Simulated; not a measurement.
# SiCNCl2 (SMILES N#C[Si](Cl)Cl): U-wB97X/def2-SVP

What is the electronic atomisation energy of SiCNCl2 at U-wB97X/def2-SVP? 

The results are computed with an electronic-structure code.

53 further runs of the same task are left out: 53 set aside as unsound or not needed.

### Step 1. The structure to begin with

The species is SiCNCl2 (5 atoms), meant as a doublet with charge 0. As SMILES, `N#C[Si](Cl)Cl`. The shape is that of a PBE0-D4/def2-TZVP optimisation.

Bond lengths: N1–C2 1.153 Å, C2–Si3 1.837 Å, Si3–Cl4 2.030 Å, Si3–Cl5 2.030 Å. Angles: N1–C2–Si3 173.8°, C2–Si3–Cl4 108.0°, C2–Si3–Cl5 108.0°, Cl4–Si3–Cl5 112.0°.

### Step 2. The energy at U-wB97X/def2-SVP

The input, molecule.yaml:

```yaml
crystal:
  periodic: [false, false, false]
  atoms:
    - {symbol: "N", position_ang: [1.201600, -1.321300, 1.493500]}
    - {symbol: C, position_ang: [0.679800, -0.711000, 0.665600]}
    - {symbol: Si, position_ang: [-0.019800, 0.182100, -0.779800]}
    - {symbol: Cl, position_ang: [-1.952900, -0.397300, -0.997900]}
    - {symbol: Cl, position_ang: [0.141100, 2.173800, -0.422800]}
basis:
  gaussian:
    orbitals: def2-SVP
hamiltonian:
  xc: {name: wB97X}
magnetization:
  spin_polarized: true
  initial_magnetization: 1
output: {orbitals: {seedname: orbitals}}
accuracy: high
total_charge: 0
```

The run is started by

```
$ dft run molecule.yaml --threads 1 --pin off --max-ram 3480MiB --events-out events.jsonl --progress --plain --runs-dir runs
```

The program printed:

```text
Warning: RAYON_NUM_THREADS=1 ignored (pool sized by the plan → 1); use --threads N
Functional definition: wB97X
  name "wB97X"
  parameter omega = 0.3/bohr
  parameter cx = 0.157706
  parameter cx1 = 0.726479
  parameter cx2 = 1.04760
  parameter cx3 = -5.70635
  parameter cx4 = 13.2794
  parameter css1 = -4.33879
  parameter css2 = 18.2308
  parameter css3 = -31.7430
  parameter css4 = 17.2901
  parameter cos1 = 2.37031
  parameter cos2 = -11.3995
  parameter cos3 = 6.58405
  parameter cos4 = -3.78132
  exchange = spin_sum(e_x_unif_sr(omega)*poly(b97_u_x, 1 - cx, cx1, cx2, cx3, cx4)) + cx*exact_x_sr(omega)
      + exact_x_lr(omega)
  correlation = spin_sum(e_c_pw_same_spin*poly(b97_u_same, 1, css1, css2, css3, css4))
      + integral(e_c_pw_opposite_spin*poly(b97_u_opposite, 1, cos1, cos2, cos3, cos4))
1609 factors; integrals over basis functions are off by at most 3.3e-9 eV
339 factors; integrals over basis functions are off by at most 2.0e-9 eV
mean field evaluation 1: about -35432.8624 eV, gradient 2.8e1 eV
mean field evaluation 2: about -35430.7736 eV, gradient 3.8e1 eV
mean field evaluation 4: about -35437.2187 eV, gradient 1.7e0 eV
mean field evaluation 8: about -35437.3751 eV, gradient 1.3e-1 eV
mean field evaluation 16: about -35437.3755 eV, gradient 4.9e-4 eV
mean field evaluation 32: about -35437.3755 eV, gradient 4.1e-8 eV
mean field -35437.37545211 eV, -1302.2995275494 hartree, gradient 4.1e-8 eV, S^2 0.753006; 0 other end points of the search recorded, 0 dependent functions left out
reference -35437.37545048 eV, -1302.2995274892 hartree; 31, 30 occupied and 51, 52 virtual orbitals, 1609 factors
Total energy: -35437.37545048 eV, -1302.2995274892 hartree
```

It took 18 s on 1 thread of AMD EPYC 9R45 (Zen 5), shared host; peak memory 0.81 GiB.

### Step 3. The C atom, same level

The input, job.yaml:

```yaml
crystal:
  periodic: [false, false, false]
  atoms:
    - {symbol: C, position_ang: [0.000000, 0.000000, 0.000000]}
basis:
  gaussian: {orbitals: def2-SVP}
magnetization: {spin_polarized: true, initial_magnetization: 2}
hamiltonian: {xc: {name: wB97X}}
accuracy: high
```

Run the same way, it converges to -37.80174 Eh (log not shown).

### Step 4. The Cl atom, same level

The input, job.yaml:

```yaml
basis:
  gaussian:
    orbitals: def2-SVP
crystal:
  periodic: [false, false, false]
  atoms:
    - {symbol: Cl, position_ang: [0.000000, 0.000000, 0.000000]}
magnetization:
  spin_polarized: true
  initial_magnetization: 1
hamiltonian:
  xc: {name: wB97X}
accuracy: high
```

Run the same way, it converges to -459.99022 Eh (log not shown).

### Step 5. The N atom at the same level

The input, in.yaml:

```yaml
crystal:
  periodic: [false, false, false]
  atoms:
    - {symbol: "N", position_ang: [0.000000, 0.000000, 0.000000]}
basis:
  gaussian:
    orbitals: def2-SVP
magnetization:
  spin_polarized: true
  initial_magnetization: 3
hamiltonian:
  xc: {name: wB97X}
accuracy: high
```

Run the same way, it converges to -54.52704 Eh (log not shown).

### Step 6. The Si atom at the same level

The input, run.yaml:

```yaml
crystal:
  periodic: [false, false, false]
  atoms:
    - {symbol: Si, position_ang: [0.000000, 0.000000, 0.000000]}
basis:
  gaussian:
    orbitals: def2-SVP
magnetization:
  spin_polarized: true
  initial_magnetization: 2
hamiltonian:
  xc: {name: wB97X}
accuracy: high
```

Run the same way, it converges to -289.26178 Eh (log not shown).

### Step 7. Summary of results

Level: U-wB97X/def2-SVP.

```
                                    quantity           value
                      molecule: total energy  -1302.29953 Eh
molecule: HOMO energy (highest over α and β)        -9.56 eV
 molecule: LUMO energy (lowest over α and β)        -2.32 eV
                              molecule: ⟨S²⟩           0.753
                        C atom: total energy    -37.80174 Eh
                                C atom: ⟨S²⟩           2.005
                       Cl atom: total energy   -459.99022 Eh
                               Cl atom: ⟨S²⟩           0.752
                        N atom: total energy    -54.52704 Eh
                                N atom: ⟨S²⟩           3.756
                       Si atom: total energy   -289.26178 Eh
                               Si atom: ⟨S²⟩           2.004
               electronic atomisation energy       19.824 eV
```

**Reading.** Taking the molecule apart into free atoms costs 19.82 eV (457 kcal/mol), before zero-point energy and without spin-orbit coupling.
